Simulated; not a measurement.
# LaBi: how the settings move a single-point run

Aim: see which settings change the result for LaBi, by how much, and at what cost. The cell is built on a prototype (wurtzite) and needn't be the phase found in nature.

Program: an electronic-structure code. Level of theory: reference: DFT, HSE06, plane waves, PAW. These are calculated values, not measurements.

1 further run of the same task is left out (it didn't finish).

## (1) The starting structure

Symmetry: P6_3/mmc, No. 194, hexagonal system. Conventional cell: a = 5.640 Å, b = 5.640 Å, c = 6.594 Å, α = 90.00°, β = 90.00°, γ = 120.00°. Around La (site symmetry -6m2) lie 5 Bi at 3.26 to 3.30 Å. Bi (site symmetry -6m2) is surrounded by 5 La at 3.26 to 3.30 Å.

Structure file:

```xyz
4
Lattice="5.6397 0.0000 0.0000 -2.8198 4.8841 0.0000 0.0000 0.0000 6.5939" Properties=species:S:1:pos:R:3 pbc="T T T"
La    0.0000    3.2561   -0.4121
La    2.8198    1.6280    2.8849
Bi    0.0000    3.2561    2.8849
Bi    2.8198    1.6280    6.1818
```

## (2) The reference run

File input.yaml:

```yaml
crystal:
  lattice:
    - [5.6396865427, 0.0, 0.0]
    - [-2.8198432714, 4.8841118153, 0.0]
    - [0.0, 0.0, 6.5939480432]
  atoms:
    - { symbol: La, position: [0.3333333333, 0.6666666667, -0.0625] }
    - { symbol: La, position: [0.6666666667, 0.3333333333, 0.4375] }
    - { symbol: Bi, position: [0.3333333333, 0.6666666667, 0.4375] }
    - { symbol: Bi, position: [0.6666666667, 0.3333333333, 0.9375] }
kpoints:
  mp_grid: { grid: [3, 3, 2] }
hamiltonian:
  xc: hse06
scf:
  occupations: { method: fermi_dirac, width: 0.02 }
  n_extra_bands: 5
output:
  forces: true
  stress: true
  eigenvalues: true
```

The run is started by

```sh
$ dft run input.yaml --threads 4 --pin off --max-ram 3686MiB --backend cpu --events-out ev --progress --plain --runs-dir out
```

Standard output, shortened:

```text
Warning: output.stress: scf.convergence.dr2_threshold = 1e-7 eV (the SCF's general default) is looser than the 4e-10 eV advised for a printed stress (1e-10 eV for each atom of the cell: 4). What an SCF threshold leaves in a stress goes as its square root, and in the free energy as the [...]
Warning: output.stress: scf.exx.energy_threshold = 1e-6 eV is looser than the 4e-8 eV advised for a stress under a hybrid functional (1e-8 eV for each atom of the cell: 4). Every SCF of the exchange loop can meet its threshold on dr2 while the loop round them stops early: no threshold on [...]
Warning: RAYON_NUM_THREADS=4 ignored (pool sized by the plan → 4); use --threads N
scf.n_extra_bands = 5 over 26 filled bands (N_el = 52.0): the run solves 31 bands
[...]
Pseudopotentials: kind: paw
Pseudopotential: La, paw, valence charge 11, recommended cutoff 420 eV (normal), La.paw
Pseudopotential: Bi, paw, valence charge 15, recommended cutoff 420 eV (normal), Bi.paw
Functional definition: HSE06
[...]
Crystal: 4 atoms, lattice volume = 181.629 Å³
Basis set: ecut = 420 eV, 3587 PW (Γ), exchange–correlation on 80×80×90 points (8 copies of the dense FFT grid, shifted against one another)
Bands: 31, of which v1, the nominal top of the filled ones, is band 26 counted from 1 (25 counted from 0)
Symmetry: 24 space group operations
Space group: P63/mmc (ITA 194), of the structure as read, at distance tolerance 5.7e-5 Å
k-points: 6 of 18
[...]
SCF iter   1: F=—  HF=-37296.427995 eV  |F-HF|=—  |Δ(HF+E_count)|=         —  Δρ=3.34e-3  dr2=3.64e-2  ethr=1.77e-3  ⟨swp⟩=6.8  Hψ=910  notcnv=0
[...]
Frozen-core exchange: fock
[...]
SCF 2 stopped early in 5 iterations: F = -37313.630008 eV  dr2 = 1.47e-5
hybrid outer 1: dexx = +4.391e-2 eV, tail = 1.36e-4 eV
[...]
Frozen-core exchange: fock
[...]
SCF iter   6: F=-37313.628048 eV  HF=-37313.628048 eV  |F-HF|=1.19e-9  |Δ(HF+E_count)|=   7.69e-9  Δρ=7.02e-7  dr2=1.44e-9  ethr=4.32e-11  ⟨swp⟩=6.5  Hψ=539  notcnv=0  defer=10
[...]
hybrid outer 2: dexx = +3.903e-6 eV, tail = 3.47e-8 eV, Δε = 3.19e-3 eV (about 7.25e-5 eV left of the loop's levels)
hybrid SCF converged: 2 outer / 11 inner (+8 warm-up), last move |dexx| = 3.90e-6 eV, tail = 3.47e-8 eV
Stability not checked: this state was not tested for a lower state beside it, because the functional holds exact exchange (a hybrid, or Hartree-Fock), whose exchange loop this test does not read (fock_operator; see scf.lower_state_search)
Free energy (F): -37313.628048 eV
Frozen-core exchange: fock
[...]
E sigma→0 (E₀):  -37313.626284 eV
Entropy (-TS):   -0.003527 eV (-0.882 meV/atom)
Fermi energy:    7.531824 eV
[...]
--- Forces (eV/Å), atoms counted from 1 ---
  atom   1  La    -0.00000000     0.00000000     0.00000000
  atom   2  La     0.00000000     0.00000000     0.00000000
  atom   3  Bi    -0.00000000     0.00000000     0.00000000
  atom   4  Bi     0.00000000     0.00000000     0.00000000
[...]
--- Stress (GPa, compression-positive) ---
       -0.569879      -0.000000       0.000000
       -0.000000      -0.569879       0.000000
        0.000000       0.000000      -0.048158
  P = ⅓ Tr σ = -0.3960 GPa (-3.960 kbar)
--- Band table (eV; the first three rows and the last of 6) ---
[...]
```

Run time: 45 s. Hardware: 4 threads of Arm Neoverse N1, shared host; peak memory 1.5 GiB.

## (3) Variant: exchange pbe, correlation pbe, coeff 0.35, omega 0.3

input.yaml: that of step 2 with these lines changed.

```diff
@@ -13,3 +13,3 @@
 hamiltonian:
-  xc: hse06
+  xc: { exchange: pbe, correlation: pbe, exx: { coeff: 0.35, omega: 0.3 } }
 scf:
```

The run is started by

```sh
$ dft run input.yaml --threads 4 --pin off --max-ram 3686MiB --backend cpu --events-out ev --progress --plain --runs-dir out
```

Standard output, shortened:

```text
Warning: output.stress: scf.convergence.dr2_threshold = 1e-7 eV (the SCF's general default) is looser than the 4e-10 eV advised for a printed stress (1e-10 eV for each atom of the cell: 4). What an SCF threshold leaves in a stress goes as its square root, and in the free energy as the [...]
Warning: output.stress: scf.exx.energy_threshold = 1e-6 eV is looser than the 4e-8 eV advised for a stress under a hybrid functional (1e-8 eV for each atom of the cell: 4). Every SCF of the exchange loop can meet its threshold on dr2 while the loop round them stops early: no threshold on [...]
Warning: RAYON_NUM_THREADS=4 ignored (pool sized by the plan → 4); use --threads N
scf.n_extra_bands = 5 over 26 filled bands (N_el = 52.0): the run solves 31 bands
[...]
[... 3 set-up lines as earlier in the session ...]
Functional definition: unnamed
[...]
Crystal: 4 atoms, lattice volume = 181.629 Å³
Basis set: ecut = 420 eV, 3587 PW (Γ), exchange–correlation on 80×80×90 points (8 copies of the dense FFT grid, shifted against one another)
[...]
SCF iter   2: F=-37320.498296 eV  HF=-37320.498296 eV  |F-HF|=6.18e-10  |Δ(HF+E_count)|=   5.60e-9  Δρ=1.20e-6  dr2=1.57e-9  ethr=1.42e-11  ⟨swp⟩=7.7  Hψ=700  notcnv=0  defer=8
[...]
hybrid outer 3: dexx = +5.886e-9 eV, tail = 3.82e-9 eV, Δε = 1.48e-4 eV (about 3.01e-5 eV left of the loop's levels), ΔF = 3.70e-17 eV/Å (tail 1.06e-17)
hybrid SCF converged: 3 outer / 12 inner (+9 warm-up), last move |dexx| = 5.89e-9 eV, tail = 3.82e-9 eV
Stability not checked: this state was not tested for a lower state beside it, because the functional holds exact exchange (a hybrid, or Hartree-Fock), whose exchange loop this test does not read (fock_operator; see scf.lower_state_search)
Free energy (F): -37320.498296 eV
Frozen-core exchange: fock
[...]
E sigma→0 (E₀):  -37320.496542 eV
Entropy (-TS):   -0.003508 eV (-0.877 meV/atom)
Fermi energy:    7.532391 eV
[...]
--- Forces (eV/Å), atoms counted from 1 ---
  atom   1  La    -0.00000000    -0.00000000     0.00000000
  atom   2  La     0.00000000     0.00000000     0.00000000
  atom   3  Bi    -0.00000000    -0.00000000     0.00000000
  atom   4  Bi    -0.00000000    -0.00000000     0.00000000
[...]
--- Stress (GPa, compression-positive) ---
       -0.621342      -0.000000       0.000000
       -0.000000      -0.621342       0.000000
        0.000000       0.000000      -0.061162
  P = ⅓ Tr σ = -0.4346 GPa (-4.346 kbar)
--- Band table (eV; the first three rows and the last of 6) ---
[...]
```

Run time: 47 s. Hardware: 4 threads of Arm Neoverse N1, shared host; peak memory 1.5 GiB.

After a change of functional the difference of the totals has no physical meaning; pressure, gap, moments and forces, where computed, barely move.

## (4) Variant: ecutfock_ratio 2

input.yaml: that of step 2 with these lines changed.

```diff
@@ -17,2 +17,3 @@
   n_extra_bands: 5
+  exx: { ecutfock_ratio: 2 }
 output:
```

The run is started by

```sh
$ dft run input.yaml --threads 4 --pin off --max-ram 3686MiB --backend cpu --events-out ev --progress --plain --runs-dir out
```

Standard output, shortened:

```text
Warning: output.stress: scf.convergence.dr2_threshold = 1e-7 eV (the SCF's general default) is looser than the 4e-10 eV advised for a printed stress (1e-10 eV for each atom of the cell: 4). What an SCF threshold leaves in a stress goes as its square root, and in the free energy as the [...]
Warning: output.stress: scf.exx.energy_threshold = 1e-6 eV is looser than the 4e-8 eV advised for a stress under a hybrid functional (1e-8 eV for each atom of the cell: 4). Every SCF of the exchange loop can meet its threshold on dr2 while the loop round them stops early: no threshold on [...]
settings of this run that can trade accuracy for cost: scf.exx.ecutfock_ratio: 1 (norm-conserving) | under the files' recommended ratio and basis.ecutrho_ratio (paw). Do not mix this run's numbers with those of runs without the same settings; the input reference describes each key
Warning: RAYON_NUM_THREADS=4 ignored (pool sized by the plan → 4); use --threads N
scf.n_extra_bands = 5 over 26 filled bands (N_el = 52.0): the run solves 31 bands
[...]
[... 2 set-up lines as earlier in the session ...]
[...]
hybrid SCF converged: 2 outer / 11 inner (+8 warm-up), last move |dexx| = 3.90e-6 eV, tail = 3.48e-8 eV
Stability not checked: this state was not tested for a lower state beside it, because the functional holds exact exchange (a hybrid, or Hartree-Fock), whose exchange loop this test does not read (fock_operator; see scf.lower_state_search)
Free energy (F): -37313.628428 eV
Frozen-core exchange: fock
[...]
E sigma→0 (E₀):  -37313.626664 eV
Entropy (-TS):   -0.003527 eV (-0.882 meV/atom)
Fermi energy:    7.531825 eV
[...]
--- Forces (eV/Å), atoms counted from 1 ---
  atom   1  La    -0.00000000     0.00000000     0.00000000
  atom   2  La     0.00000000     0.00000000     0.00000000
  atom   3  Bi    -0.00000000    -0.00000000     0.00000000
  atom   4  Bi    -0.00000000     0.00000000     0.00000000
[...]
--- Stress (GPa, compression-positive) ---
       -0.569861       0.000000       0.000000
       -0.000000      -0.569861       0.000000
        0.000000       0.000000      -0.048135
  P = ⅓ Tr σ = -0.3960 GPa (-3.960 kbar)
--- Band table (eV; the first three rows and the last of 6) ---
[...]
settings of this run that can trade accuracy for cost: scf.exx.ecutfock_ratio: 1 (norm-conserving) | under the files' recommended ratio and basis.ecutrho_ratio (paw). Do not mix this run's numbers with those of runs without the same settings; the input reference describes each key
```

Wall time 44 s (4 threads of Arm Neoverse N1, shared host); peak memory 1.5 GiB.

The run with the changed ecutfock ratio converges; its total energy is not set against the reference here.

## (5) Variant: occupations.method methfessel_paxton, occupations.width 0.2

input.yaml: that of step 2 with these lines changed.

```diff
@@ -15,3 +15,3 @@
 scf:
-  occupations: { method: fermi_dirac, width: 0.02 }
+  occupations: { method: methfessel_paxton, width: 0.2 }
   n_extra_bands: 5
```

The run is started by

```sh
$ dft run input.yaml --threads 4 --pin off --max-ram 3686MiB --backend cpu --events-out ev --progress --plain --runs-dir out
```

Standard output, shortened:

```text
Warning: output.stress: scf.convergence.dr2_threshold = 1e-7 eV (the SCF's general default) is looser than the 4e-10 eV advised for a printed stress (1e-10 eV for each atom of the cell: 4). What an SCF threshold leaves in a stress goes as its square root, and in the free energy as the [...]
Warning: output.stress: scf.exx.energy_threshold = 1e-6 eV is looser than the 4e-8 eV advised for a stress under a hybrid functional (1e-8 eV for each atom of the cell: 4). Every SCF of the exchange loop can meet its threshold on dr2 while the loop round them stops early: no threshold on [...]
Warning: RAYON_NUM_THREADS=4 ignored (pool sized by the plan → 4); use --threads N
scf.n_extra_bands = 5 over 26 filled bands (N_el = 52.0): the run solves 31 bands
[...]
[... 4 set-up lines as earlier in the session ...]
[...]
Crystal: 4 atoms, lattice volume = 181.629 Å³
Basis set: ecut = 420 eV, 3587 PW (Γ), exchange–correlation on 80×80×90 points (8 copies of the dense FFT grid, shifted against one another)
[...]
SCF iter   2: F=-37313.631620 eV  HF=-37313.631620 eV  |F-HF|=7.28e-11  |Δ(HF+E_count)|=  9.75e-10  S|Δr|=    0.00e0  Δρ=2.47e-7  dr2=6.90e-9  ethr=2.75e-11  ⟨swp⟩=5.3  Hψ=503  notcnv=0
[...]
hybrid outer 6: dexx = +1.062e-7 eV, tail = 3.88e-8 eV, Δε = 1.09e-4 eV (about 7.29e-5 eV left of the loop's levels), ΔF = 7.40e-17 eV/Å (tail 2.41e-16)
hybrid SCF converged: 6 outer / 20 inner (+10 warm-up), last move |dexx| = 1.06e-7 eV, tail = 3.88e-8 eV
Stability not checked: this state was not tested for a lower state beside it, because the functional holds exact exchange (a hybrid, or Hartree-Fock), whose exchange loop this test does not read (fock_operator; see scf.lower_state_search)
Free energy (F): -37313.631620 eV
Frozen-core exchange: fock
[...]
E sigma→0 (E₀):  -37313.629637 eV
Entropy (-TS):   -0.007932 eV (-1.983 meV/atom)
Fermi energy:    7.514790 eV
[...]
--- Forces (eV/Å), atoms counted from 1 ---
  atom   1  La    -0.00000000    -0.00000000     0.00000000
  atom   2  La     0.00000000     0.00000000     0.00000000
  atom   3  Bi    -0.00000000    -0.00000000     0.00000000
  atom   4  Bi     0.00000000     0.00000000     0.00000000
[...]
--- Stress (GPa, compression-positive) ---
       -0.540623      -0.000000       0.000000
       -0.000000      -0.540623       0.000000
        0.000000       0.000000       0.023136
  P = ⅓ Tr σ = -0.3527 GPa (-3.527 kbar)
--- Band table (eV; the first three rows and the last of 6) ---
[...]
```

Run time: 63 s. Hardware: 4 threads of Arm Neoverse N1, shared host; peak memory 1.5 GiB.

Changing the smearing moves the energy by -0.8 meV/atom (σ→0 values). Cost: 30 SCF cycles against 19.

## (6) Comparison

```tsv
run	ending	energy change	pressure (GPa)	gap (eV)	force (eV/Å)	cycles	time
reference	converged	0	-0.4	0.00	0.00	19	45 s
1: exchange pbe, correlation pbe, coeff 0.35, omega 0.3	converged	not comparable	-0.4	0.00	0.00	21	47 s
2: ecutfock_ratio 2	converged	-	-0.4	0.00	0.00	19	44 s
3: occupations.method methfessel_paxton, occupations.width 0.2	converged	-0.8 meV/atom (σ→0)	-0.4	0.00	0.00	30	63 s
```

Residual by cycle in the longest SCF loop of each run; runs are numbered as in the table. The quantity is the density residual dr2, in eV.

```tsv
cycle	reference	run 1	run 2	run 3
1	0.0364	0.0377	0.0364	0.0337
2	0.00234	0.00237	0.00234	0.00215
3	3.1e-4	2.7e-4	3.1e-4	2.6e-4
4	3.0e-5	2.5e-5	3.0e-5	1.8e-5
5	2.0e-6	3.2e-6	2.0e-6	3.6e-6
6	1.1e-7	1.2e-7	1.1e-7	3.8e-7
7	3.9e-9	1.8e-8	3.9e-9	9.8e-8
8	6.2e-10	1.3e-9	6.2e-10	6.0e-9
9	-	1.0e-10	-	1.1e-9
10	-	-	-	6.3e-11
```

What this shows: «occupations.method methfessel_paxton, occupations.width 0.2» moves the energy by -0.8 meV/atom.
